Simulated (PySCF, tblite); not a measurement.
# C₈H₁₀BF: geometry, infrared bands and NMR shifts

Aim: predict the infrared bands and NMR shifts of C₈H₁₀BF (`CB(C)c1ccc(F)cc1`).

The runs use tblite 0.8.0 and PySCF 2.14.0, with density-fitted response routines of our own; the level of theory stands in each step. All values are computed, except where a source is named. Atoms are numbered from 0 throughout.

### 1 The starting structure

20 atoms, charge 0, multiplicity 1; geometry from: force field or distance geometry start.

Bonds of the start (Å): C0–B1 1.58, B1–C2 1.60, B1–C3 1.59, C3–C4 1.42, C4–C5 1.40, C5–C6 1.40, C6–F7 1.36, C6–C8 1.39, C8–C9 1.41, C9–C3 1.40, C0–H10 1.12, C0–H11 1.11, C0–H12 1.10, C2–H13 1.10, C2–H14 1.12, C2–H15 1.10, C4–H16 1.08, C5–H17 1.09, C8–H18 1.08, C9–H19 1.08.

### 2 Relaxing the molecule with GFN2-xTB

The job: settings as JSON, then the geometry in Å.

```
{"job": {"kind": "relax", "xc": "GFN2-xTB", "basis": "xTB"}, "charge": 0, "multiplicity": 1}
C     -2.353800     1.114000    -0.042400
B     -1.387800    -0.129200     0.121300
C     -1.990000    -1.541900     0.582000
C      0.174300     0.024300    -0.146000
C      1.036800    -1.087100     0.022200
C      2.404300    -0.950500    -0.225000
C      2.936100     0.286400    -0.616900
F      4.271700     0.416500    -0.838100
C      2.095000     1.380800    -0.766400
C      0.713500     1.253500    -0.527400
H     -3.413300     0.830400     0.183900
H     -2.059500     1.923700     0.653700
H     -2.317900     1.486900    -1.076800
H     -1.533800    -1.858500     1.533300
H     -3.099800    -1.452200     0.723200
H     -1.797700    -2.297900    -0.190600
H      0.662500    -2.050800     0.319500
H      3.062900    -1.808900    -0.102600
H      2.496700     2.343300    -1.064500
H      0.094600     2.127900    -0.654000
```

On the command line:

```
$ OMP_NUM_THREADS=1 python probes_run.py task.json out
```

One launch serves the whole session: the jobs run in the order shown.

Standard output:

```text
step      E/eV     max force
  0    -766.35247    1.429
  1    -766.44636    0.570
  2    -766.48659    0.432
  3    -766.50474    0.206
  4    -766.50776    0.098
  5    -766.50874    0.069
  6    -766.50966    0.082
  7    -766.51068    0.114
  8    -766.51176    0.122
  9    -766.51250    0.068
 10    -766.51293    0.048
 11    -766.51323    0.045
 12    -766.51357    0.061
 13    -766.51404    0.059
 14    -766.51465    0.065
 15    -766.51523    0.050
 16    -766.51563    0.058
 17    -766.51586    0.045
 18    -766.51600    0.029
 19    -766.51610    0.022
 20    -766.51614    0.011
 21    -766.51615    0.006
```

Step by step:

```tsv
step	energy from step 0 (eV)	largest force (eV/Å)
0	0.0000	1.4286
1	-0.0939	0.5696
2	-0.1341	0.4323
3	-0.1523	0.2062
4	-0.1553	0.0980
5	-0.1563	0.0690
6	-0.1572	0.0821
7	-0.1582	0.1140
8	-0.1593	0.1222
9	-0.1600	0.0685
10	-0.1605	0.0478
11	-0.1608	0.0448
12	-0.1611	0.0606
13	-0.1616	0.0591
14	-0.1622	0.0649
15	-0.1628	0.0505
16	-0.1632	0.0580
17	-0.1634	0.0452
18	-0.1635	0.0291
19	-0.1636	0.0221
20	-0.1637	0.0110
21	-0.1637	0.0064
```

Close pairs (by a distance rule), those that changed most:

```tsv
bond	before (Å)	after (Å)	change (Å)
C2–H14	1.122	1.087	-0.035
C0–H10	1.120	1.087	-0.033
C8–C9	1.408	1.382	-0.026
B1–C3	1.592	1.567	-0.025
B1–C2	1.603	1.579	-0.025
C5–C6	1.402	1.383	-0.019
C0–H11	1.108	1.090	-0.018
C3–C4	1.417	1.401	-0.016
```

The next job starts from the end point, and lists it.

### 3 Infrared spectrum with GFN2-xTB

The job: settings as JSON, then the geometry in Å.

```
{"job": {"kind": "ir", "xc": "GFN2-xTB", "basis": "xTB"}, "charge": 0, "multiplicity": 1}
C     -2.337464     1.113489    -0.043356
B     -1.384677    -0.132709     0.133512
C     -1.974333    -1.528434     0.576195
C      0.152869     0.015391    -0.132500
C      1.030393    -1.066686     0.010792
C      2.387775    -0.949637    -0.218213
C      2.890735     0.279750    -0.602627
F      4.215228     0.407318    -0.832111
C      2.069641     1.381093    -0.760396
C      0.716124     1.236234    -0.524464
H     -3.381878     0.894284     0.163806
H     -2.041290     1.930282     0.614098
H     -2.283611     1.508866    -1.057215
H     -1.515407    -1.872995     1.502269
H     -3.049815    -1.515068     0.733483
H     -1.764590    -2.296559    -0.167510
H      0.639560    -2.027314     0.309073
H      3.055488    -1.789795    -0.104942
H      2.493245     2.326522    -1.062446
H      0.076857     2.096647    -0.648968
```

Standard output:

```text
mode    cm-1     km/mol
  1     -54.4      0.00
  2      79.8      0.00
  3      82.5      0.01
  4     100.7      6.27
  5     157.2      0.49
  6     245.9      1.72
  7     270.6      0.16
  8     331.8      1.64
  9     366.3      0.00
 10     395.7      6.37
 11     403.4      4.65
 12     423.3      8.84
 13     493.9      1.72
 14     604.9      0.14
 15     622.5      4.53
 16     673.5      2.71
 17     685.6      0.00
 18     794.1      2.72
 19     805.7     49.73
 20     848.3     35.13
 21     866.9      0.00
 22     879.2      0.91
 23     885.0    130.05
 24     915.7      1.94
 25     925.6      0.00
 26    1002.5     35.97
 27    1065.0     22.60
 28    1113.4     56.13
 29    1148.5     97.63
 30    1172.7     35.87
 31    1222.4     40.78
 32    1247.7    412.81
 33    1267.7      0.87
 34    1311.5      0.15
 35    1379.9     49.24
 36    1389.3      9.85
 37    1393.0      3.98
 38    1476.7     11.06
 39    1490.6      0.01
 40    1496.1      0.84
 41    1496.5      3.54
 42    1502.4      0.78
 43    1570.8     15.20
 44    1590.0    126.10
 45    3001.4      0.29
 46    3004.3     60.91
 47    3014.8     20.62
 48    3015.2     20.65
 49    3040.5      1.95
 50    3045.1     84.70
 51    3092.4      2.46
 52    3093.7     15.18
 53    3103.4     53.51
 54    3104.3      4.56
```

Which atoms move in the most intense modes:

```tsv
cm⁻¹	km/mol	atoms
885	130.1	B1 27 %, H12 12 %, H13 12 %, H15 12 %
1113	56.1	B1 26 %, H18 17 %, H17 17 %
1148	97.6	B1 45 %, H17 11 %, H18 11 %
1248	412.8	C6 24 %, C3 20 %, B1 18 %
1590	126.1	C5 22 %, C8 21 %, C9 20 %, C4 20 %
3004	60.9	H15 28 %, H13 24 %, H11 20 %, H12 20 %
3045	84.7	H14 53 %, H10 38 %
3103	53.5	H17 34 %, H18 23 %, H16 21 %, H19 14 %
```

### 4 Shielding tensors: PBE0/pcSseg-1

The job, as its differences from that of step 3:

```diff
@@ -1,2 +1,2 @@
-{"job": {"kind": "ir", "xc": "GFN2-xTB", "basis": "xTB"}, "charge": 0, "multiplicity": 1}
+{"job": {"kind": "nmr", "xc": "PBE0", "basis": "pcSseg-1"}, "charge": 0, "multiplicity": 1}
 C     -2.337464     1.113489    -0.043356
```

With the program's defaults for keys left out, this is: GIAO PBE0/pcSseg-1 NMR shielding, non-relativistic, gas phase.

Standard output:

```text
coarse grid: 17064 points
cycle   1  E = -434.8630890664  dE =  1.480e+00  |g| = 6.455e-01  |ddm| = 4.188e+00
cycle   2  E = -434.8091162217  dE =  5.397e-02  |g| = 8.196e-01  |ddm| = 1.282e+00
cycle   3  E = -434.9549497732  dE = -1.458e-01  |g| = 1.466e-01  |ddm| = 7.937e-01
cycle   4  E = -434.9604747261  dE = -5.525e-03  |g| = 4.153e-02  |ddm| = 1.750e-01
cycle   5  E = -434.9608933373  dE = -4.186e-04  |g| = 1.394e-02  |ddm| = 4.694e-02
cycle   6  E = -434.9609353624  dE = -4.203e-05  |g| = 3.164e-03  |ddm| = 1.591e-02
cycle   7  E = -434.9609374353  dE = -2.073e-06  |g| = 8.524e-04  |ddm| = 3.771e-03
final grid: 166200 points
cycle   8  E = -435.0244762376  dE = -6.286e-05  |g| = 1.012e-02  |ddm| = 5.883e-02
cycle   9  E = -435.0244675982  dE =  8.639e-06  |g| = 1.250e-02  |ddm| = 2.011e-02
cycle  10  E = -435.0245008753  dE = -3.328e-05  |g| = 1.639e-03  |ddm| = 1.127e-02
cycle  11  E = -435.0245013088  dE = -4.336e-07  |g| = 2.354e-04  |ddm| = 1.625e-03
cycle  12  E = -435.0245013171  dE = -8.293e-09  |g| = 1.038e-04  |ddm| = 2.909e-04
cycle  13  E = -435.0245013195  dE = -2.405e-09  |g| = 4.610e-05  |ddm| = 1.428e-04
cycle  14  E = -435.0245013201  dE = -5.708e-10  |g| = 8.867e-06  |ddm| = 5.162e-05
converged SCF energy = -435.0245013201

GIAO shielding tensors (ppm)
atom      isotropic    diamagn.    paramagn.     s11        s22        s33       span
  0 C      174.530     253.949     -79.419    160.076    177.326    186.187     26.111
  1 B       23.278     188.735    -165.457    -45.586     -0.533    115.952    161.539
  2 C      174.511     253.996     -79.485    160.047    177.314    186.172     26.125
  3 C       45.252     257.801    -212.549    -38.524    -22.835    197.115    235.639
  4 C       42.206     256.031    -213.825    -66.074     21.212    171.480    237.553
  5 C       66.731     256.403    -189.672    -20.271     53.749    166.715    186.985
  6 C       10.402     258.565    -248.163    -78.655     27.176     82.685    161.340
  7 F      276.221     478.466    -202.245    188.492    286.722    353.449    164.958
  8 C       66.728     256.429    -189.700    -20.283     53.751    166.716    186.999
  9 C       42.203     256.012    -213.809    -66.094     21.232    171.472    237.566
 10 H       30.387      30.361       0.026     25.969     29.741     35.451      9.482
 11 H       30.373      31.794      -1.422     25.643     30.074     35.401      9.758
 12 H       30.367      31.554      -1.187     25.632     30.081     35.386      9.754
 13 H       30.371      31.866      -1.495     25.636     30.086     35.391      9.754
 14 H       30.390      30.390       0.001     25.972     29.746     35.454      9.482
 15 H       30.369      31.602      -1.233     25.637     30.082     35.387      9.750
 16 H       23.418      34.927     -11.509     18.942     21.948     29.364     10.422
 17 H       24.346      29.690      -5.344     20.623     24.828     27.587      6.964
 18 H       24.346      29.635      -5.289     20.622     24.829     27.588      6.965
 19 H       23.421      34.868     -11.447     18.947     21.953     29.362     10.415
```

Run time: 2.5 min. Hardware: 1 thread of Intel Xeon at 2.50GHz, shared host; peak memory 1 GiB.

Shifts follow as δ = σ(reference) − σ, with reference shieldings (ppm) from runs at the same level and on the same kind of geometry: 1H TMS 31.72, 13C TMS 186.9, 19F CFCl3 170.9, 11B BF3·OEt2 100.1. The references are single molecules in the gas phase, so shifts against H2O, NH3, PH3, H3PO4 or CFCl3 are not on the usual liquid scales and can be off by tens of ppm. Atoms listed in one row are averaged.

```tsv
atoms	environment	σ (ppm)	δ (ppm)	δ scaled to CDCl3
C6	aromatic carbon bearing fluorine	10.4	176.5	170.4
C4, C9	aromatic CH	42.2	144.7	139.3
C3	substituted aromatic carbon	45.3	141.7	136.4
C5, C8	aromatic CH	66.7	120.2	115.4
C0, C2	methyl carbon bonded to B	174.5	12.4	10.2
H16, H19	hydrogen on an aromatic CH	23.42	8.30	7.93
H17, H18	hydrogen on an aromatic CH	24.35	7.37	7.05
H10, H11, H12, H13, H14, H15	hydrogen on a methyl carbon bonded to B	30.38	1.34	1.37
B1	boron bonded to 3 C	23.3	76.8	–
F7	aryl fluorine	276.2	-105.3	–
```

The scaled column applies a straight-line fit of computed shieldings to shifts measured in CDCl3, and one for carbons that bear F (root-mean-square error 0.16 ppm for H, 1.9 ppm for C).

Charges from the same density, by scheme (e):

```tsv
atoms	Mulliken	IAO	Hirshfeld	ESP fit
C0, C2	-0.54	-0.58	-0.20	-0.69
B1	0.58	0.31	0.20	0.75
C3	-0.31	-0.15	-0.08	-0.40
C4, C9	-0.08	-0.11	-0.03	0.00
C5, C8	-0.12	-0.20	-0.07	-0.36
C6	0.32	0.31	0.10	0.46
F7	-0.28	-0.27	-0.08	-0.22
```

Mayer bond orders: C0–B1 1.04, B1–C2 1.04, B1–C3 0.92, C3–C4 1.42, C4–C5 1.44, C5–C6 1.41, C6–F7 0.89, C6–C8 1.41, C8–C9 1.44, C9–C3 1.42.

Ring of atoms C3, C4, C5, C6, C8, C9: NICS(0) -8.9, NICS(1) -11.0, NICS(1)zz -26.7 ppm (means of both faces).

### 5 Summary of results

| quantity | value |
| --- | --- |
| strongest single infrared mode (GFN2-xTB) | 1248 cm⁻¹, 413 km/mol |
| zero-point energy (GFN2-xTB) | 98.2 kcal/mol |
| 13C shifts against TMS (PBE0/pcSseg-1, means over atoms taken as alike) | 176.5, 144.7, 141.7, 120.2, 12.4 ppm |
| 1H shifts against TMS (PBE0/pcSseg-1, means over atoms taken as alike) | 8.30, 7.37, 1.34 ppm |
| 11B shifts against BF3·OEt2 (PBE0/pcSseg-1) | 76.8 ppm |
| 19F shifts against CFCl3 (PBE0/pcSseg-1) | -105.3 ppm |

In words: Relaxing lowered the energy by 0.164 eV in 21 steps; the close pair that moved most is C2–H14, from 1.122 to 1.087 Å. The lowest mode is imaginary (54i cm⁻¹), so the xTB geometry is not a minimum. The strongest single mode, at 1248 cm⁻¹, has its largest shares on C6, C3 and B1 (the list is cut at 3 atoms). Unscaled tight-binding wavenumbers are off by several per cent, some by more. Its intensities can rank the bands wrongly. NICS(1)zz of -27 ppm above the planar ring from C3 marks a diatropic (aromatic) ring current.
